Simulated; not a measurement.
**YbCl2 (MoSi2 type): equation of state**

How stiff is YbCl2 (MoSi2 type)? Energies and pressures are computed at volumes on both sides of the relaxed cell and fitted. The cell was built by placing the elements on the sites of a structure type; the runs don't test whether it is the stable form.

Computed with an electronic-structure code (DFT PBE, scalar-relativistic, plane waves, PAW, unless a step's input says otherwise).

1 further run of the same task is left out (it didn't finish). Runs told in other sessions of the task aren't counted.

### 1 The system as given

The structure is tetragonal, space group I4/mmm (No. 139). Conventional cell: a = 3.506 Å, b = 3.506 Å, c = 13.631 Å, α = 90.00°, β = 90.00°, γ = 90.00°. Around Yb (site symmetry 4/mmm) lie 8 Cl at 2.93 Å. Cl (site symmetry 4mm) is surrounded by 4 Yb at 2.93 Å.

As a file:

```cif
data_structure
_symmetry_space_group_name_H-M 'P 1'
_symmetry_Int_Tables_number 1
_cell_length_a 7.2523
_cell_length_b 7.2523
_cell_length_c 7.2523
_cell_angle_alpha 152.027
_cell_angle_beta 152.027
_cell_angle_gamma 39.974
_cell_volume 83.76
loop_
_atom_site_label
_atom_site_type_symbol
_atom_site_fract_x
_atom_site_fract_y
_atom_site_fract_z
_atom_site_occupancy
Yb1 Yb 0.00000 0.00000 0.00000 1
Cl1 Cl 0.38561 0.38561 0.00000 1
Cl2 Cl 0.61439 0.61439 0.00000 1
```

This cell comes from an earlier session at PBE: 27.920 Å³/atom at 0.01 GPa, on a 14×14×14 mesh.

Volume factors to run: 0.980, 1.020, 0.960, 1.040, 1.070, 1.100, 0.945.

### 2 At 0.980 of the relaxed volume

File input.yaml:

```yaml
crystal:
  lattice:
    - [-1.7410666277, 1.7410666277, 6.7697548724]
    - [1.7410666277, -1.7410666277, 6.7697548724]
    - [1.7410666277, 1.7410666277, -6.7697548724]
  atoms:
    - { symbol: Yb, position: [0.0, 0.0, 0.0] }
    - { symbol: Cl, position: [0.3856082304, 0.3856082304, 0.0] }
    - { symbol: Cl, position: [0.6143917696, 0.6143917696, 0.0] }
basis:
  ecutwfc: 420
  ecutrho_ratio: 4
kpoints:
  mp_grid: { grid: [14, 14, 14] }
hamiltonian:
  xc: pbe
scf:
  occupations: { method: gaussian, width: 0.05 }
output:
  forces: true
  stress: true
  eigenvalues: true
relax:
  f_tol: 0.01
  max_steps: 40
  cell: { stress_tol: 0.1, fix: [volume] }
```

Started as:

```console
dft run input.yaml --threads 2 --pin off --max-ram 2662MiB --backend cpu --events-out ev --progress --plain --runs-dir out
```

Output, shortened:

```text
Warning: RAYON_NUM_THREADS=2 ignored (pool sized by the plan → 2); use --threads N
[...]
Pseudopotentials: kind: paw
Pseudopotential: Yb, paw, valence charge 24, recommended cutoff 420 eV (normal), Yb.paw
Pseudopotential: Cl, paw, valence charge 7, recommended cutoff 420 eV (normal), Cl.paw
Functional definition: PBE
[...]
Crystal: 3 atoms, lattice volume = 82.085 Å³
Basis set: ecut = 420 eV, 1583 PW (Γ), FFT grids on a1+a3, a2+a3, a3, exchange–correlation on 48×48×100 points (8 copies of the dense FFT grid, shifted against one another)
Bands: 23, of which v1, the nominal top of the filled ones, is band 19 counted from 1 (18 counted from 0)
Symmetry: 16 space group operations
[...]
  P = ⅓ Tr σ = 0.0405 GPa (0.405 kbar)
--- Band table (eV; the first three rows and the last of 244) ---
[... band rows left out ...]
[...]
--- Relaxed structure (4 steps of the walk, 4 accepted, 1 SCFs on fresh bases) ---
  F+E_penalty+E_count = -15960.10984092 eV   max|allowed force component| = 9.411e-4 eV/Å   (the final SCF, on the basis selected at the relaxed cell)
  cell:  # Å, volume = 82.0850 Å³
    - [-1.7528457781838875, 1.7528457781838875, 6.679074872175119]
    - [1.7528457781838875, -1.7528457781838875, 6.679074872175119]
    - [1.7528457781838875, 1.7528457781838875, -6.679074872175119]
  atoms:
    - { symbol: Yb, position: [4.270768805945986e-20, 4.27076880594606e-20, 7.455180145234718e-34] }
    - { symbol: Cl, position: [0.3833199604311675, 0.3833199604311675, -3.350375700503569e-34] }
    - { symbol: Cl, position: [0.6166800395688323, 0.6166800395688323, -4.586169265186194e-34] }
```

Wall time 81 s (2 threads of Arm Neoverse V2, shared host); peak memory 0.63 GiB.

The steps of the relaxation:

| step | energy from step 1 (meV/atom) | largest force component (eV/Å) | pressure (GPa) | volume (Å³/atom) |
| --- | --- | --- | --- | --- |
| 1 | 0.0 | 0.102 | 0.72 | 27.362 |
| 2 | -0.5 | 0.088 | 0.07 | 27.362 |
| 3 | -1.0 | 0.013 | 0.16 | 27.362 |
| 4 | -1.1 | 0.001 | 0.04 | 27.362 |
| 5 | -1.1 | 0.001 | 0.04 | 27.362 |

Step 1 is the start. Step 5 repeats the geometry before it on a plane-wave basis chosen anew for the final cell, which leaves the energy as it was.

Result: volume 27.362 Å³/atom, pressure 0.04 GPa, gap on the mesh 0.07 eV.

### 3 At 1.020 of the relaxed volume

Edit input.yaml of step 2 so:

```diff
@@ -2,5 +2,5 @@
   lattice:
-    - [-1.7410666277, 1.7410666277, 6.7697548724]
-    - [1.7410666277, -1.7410666277, 6.7697548724]
-    - [1.7410666277, 1.7410666277, -6.7697548724]
+    - [-1.7644394386, 1.7644394386, 6.8606349097]
+    - [1.7644394386, -1.7644394386, 6.8606349097]
+    - [1.7644394386, 1.7644394386, -6.8606349097]
   atoms:
```

Started as:

```console
dft run input.yaml --threads 2 --pin off --max-ram 2662MiB --backend cpu --events-out ev --progress --plain --runs-dir out
```

Output, shortened:

```text
Warning: RAYON_NUM_THREADS=2 ignored (pool sized by the plan → 2); use --threads N
[...]
Pseudopotentials: kind: paw
Pseudopotential: Yb, paw, valence charge 24, recommended cutoff 420 eV (normal), Yb.paw
Pseudopotential: Cl, paw, valence charge 7, recommended cutoff 420 eV (normal), Cl.paw
Functional definition: PBE
[...]
Crystal: 3 atoms, lattice volume = 85.435 Å³
[...]
  cell:  # Å, volume = 85.4354 Å³
    - [-1.754398359521748, 1.754398359521748, 6.939391611340572]
    - [1.754398359521748, -1.754398359521748, 6.939391611340572]
    - [1.754398359521748, 1.754398359521748, -6.939391611340572]
  atoms:
    - { symbol: Yb, position: [-2.1070978352214195e-20, -2.107097835221405e-20, 1.967019200557917e-34] }
    - { symbol: Cl, position: [0.38761467264840904, 0.38761467264840904, -9.09350893338086e-35] }
    - { symbol: Cl, position: [0.6123853273515909, 0.6123853273515909, -1.0643480131833407e-34] }
```

It took 80 s on 2 threads of Arm Neoverse V2, shared host; peak memory 0.65 GiB.

Step by step:

| step | energy from step 1 (meV/atom) | largest force component (eV/Å) | pressure (GPa) | volume (Å³/atom) |
| --- | --- | --- | --- | --- |
| 1 | 0.0 | 0.094 | -0.63 | 28.478 |
| 2 | -0.5 | 0.080 | -0.07 | 28.478 |
| 3 | -1.0 | 0.010 | -0.14 | 28.478 |
| 4 | -1.1 | 0.002 | -0.08 | 28.478 |
| 5 | -1.1 | 0.002 | -0.08 | 28.478 |

Step 1 is the start. Step 5 repeats the geometry before it on a plane-wave basis chosen anew for the final cell, which leaves the energy as it was. The run keeps the 16 symmetry operations that it found, so it can't reach a distortion that breaks them.

Result: volume 28.478 Å³/atom, pressure -0.08 GPa, gap on the mesh 0.07 eV.

### 4 At 0.960 of the relaxed volume

File input.yaml:

```yaml
crystal:
  lattice:
    - [-1.7408396084, 1.7408396084, 6.6333263484]
    - [1.7408396084, -1.7408396084, 6.6333263484]
    - [1.7408396084, 1.7408396084, -6.6333263484]
  atoms:
    - { symbol: Yb, position: [0.0, 0.0, 0.0] }
    - { symbol: Cl, position: [0.3833199604, 0.3833199604, 0.0] }
    - { symbol: Cl, position: [0.6166800396, 0.6166800396, 0.0] }
basis:
  ecutwfc: 420
  ecutrho_ratio: 4
kpoints:
  mp_grid: { grid: [14, 14, 14] }
hamiltonian:
  xc: pbe
scf:
  occupations: { method: gaussian, width: 0.05 }
output:
  forces: true
  stress: true
  eigenvalues: true
relax:
  f_tol: 0.01
  max_steps: 40
  cell: { stress_tol: 0.1, fix: [volume] }
```

Started as:

```console
dft run input.yaml --threads 2 --pin off --max-ram 2662MiB --backend cpu --events-out ev --progress --plain --runs-dir out
```

Output, shortened:

```text
Warning: RAYON_NUM_THREADS=2 ignored (pool sized by the plan → 2); use --threads N
[...]
Pseudopotentials: kind: paw
Pseudopotential: Yb, paw, valence charge 24, recommended cutoff 420 eV (normal), Yb.paw
Pseudopotential: Cl, paw, valence charge 7, recommended cutoff 420 eV (normal), Cl.paw
Functional definition: PBE
[...]
Crystal: 3 atoms, lattice volume = 80.410 Å³
[...]
  cell:  # Å, volume = 80.4098 Å³
    - [-1.7517388656791741, 1.7517388656791741, 6.551038499369362]
    - [1.7517388656791741, -1.7517388656791741, 6.551038499369362]
    - [1.7517388656791741, 1.7517388656791741, -6.551038499369362]
  atoms:
    - { symbol: Yb, position: [3.0510244016479586e-19, 3.0510244016479672e-19, 8.624417345180664e-34] }
    - { symbol: Cl, position: [0.38109996352402853, 0.38109996352402853, -5.7841773850627485e-34] }
    - { symbol: Cl, position: [0.6189000364759714, 0.6189000364759714, -7.082542588963414e-34] }
```

Run time: 77 s. Hardware: 2 threads of Arm Neoverse V2, shared host; peak memory 0.62 GiB.

Relaxation path:

| step | energy from step 1 (meV/atom) | largest force component (eV/Å) | pressure (GPa) | volume (Å³/atom) |
| --- | --- | --- | --- | --- |
| 1 | 0.0 | 0.102 | 0.79 | 26.803 |
| 2 | -0.5 | 0.091 | 0.13 | 26.803 |
| 3 | -1.0 | 0.012 | 0.25 | 26.803 |
| 4 | -1.0 | 0.001 | 0.13 | 26.803 |
| 5 | -1.0 | 0.001 | 0.13 | 26.803 |

Step 1 is the start. Step 5 repeats the geometry before it on a plane-wave basis chosen anew for the final cell, which leaves the energy as it was. The run keeps the 16 symmetry operations that it found, so it can't reach a distortion that breaks them.

This gives: volume 26.803 Å³/atom, pressure 0.13 GPa, mesh gap 0.06 eV.

(Part 1 of 3 ends here.)
